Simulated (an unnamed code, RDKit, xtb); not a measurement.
**C4H4F4O: ranking a sample of isomers**

Which of a sample of isomers of C4H4F4O is the most stable in the gas at 298.15 K, and what are its properties? The sample is small against all isomers, and the most stable one of this formula need not be in it.

Plan: many cheap relaxations first (GFN2-xTB), then density-functional screening, relaxation at B3LYP/def2-SVP, vibrations (at GFN2-xTB) and a final energy. The numbers are computed, not measured.

### Step 1. Drawing up candidates

Isomers were taken from a list of plausible structures; this is a sample, not all of them. That gives 14 candidates.

```csv
label,SMILES,spin
c222,O=C(F)CCC(F)(F)F,singlet
c323,FC[C@@H]1O[C@@H]1C(F)(F)F,singlet
c438,C=C(OCF)C(F)(F)F,singlet
c514,CO/C=C(\F)C(F)(F)F,singlet
c580,OC[C@H](F)C(F)=C(F)F,singlet
c592,F[C@@H]1O[C@@H]1CC(F)(F)F,singlet
c652,FCO/C=C/C(F)(F)F,singlet
c729,FC(F)C1(C(F)F)CO1,singlet
c873,OC/C(F)=C\C(F)(F)F,singlet
c890,O=C[C@H](F)CC(F)(F)F,singlet
c910,F/C=C(\F)COC(F)F,singlet
c962,C/C(F)=C/OC(F)(F)F,singlet
c975,O[C@H](CF)C(F)=C(F)F,singlet
c979,C[C@@]1(F)O[C@H]1C(F)(F)F,singlet
```

Candidates are built by distance geometry, with a force field where one applies, in up to four conformers (letters a to d).

Q: Predict the outcome of this search (final energies at CCSD(T)/def2-SVP + MP2/def2-TZVPP - MP2/def2-SVP).

| quantity | value |
| --- | --- |
| lowest structure found | O=C(F)CCC(F)(F)F, singlet |
| next finalist | O=C[C@H](F)CC(F)(F)F, singlet, 22.2 kcal/mol higher in G |
| share at equilibrium, among the finalists | 100.0 % |

`O=C(F)CCC(F)(F)F` comes out lowest. Among the finalists first place is clear (22.2 kcal/mol); structures outside the list aren't covered. GFN2-xTB, HF/STO-3G, r2SCAN-D4/def2-SVP, B3LYP/def2-SVP, HF/def2-SVP and MP2/def2-SVP already put its bonding pattern lowest among the structures in one piece. 7 minima inside the window were never screened. The search is not exhaustive (a finite list of starts, one conformer a finalist), so a lower isomer can't be ruled out. Only 14 drawn patterns were tried, so whole families of isomers are missing, and the result ranks this sample alone.

One program was a development build of the unnamed code.
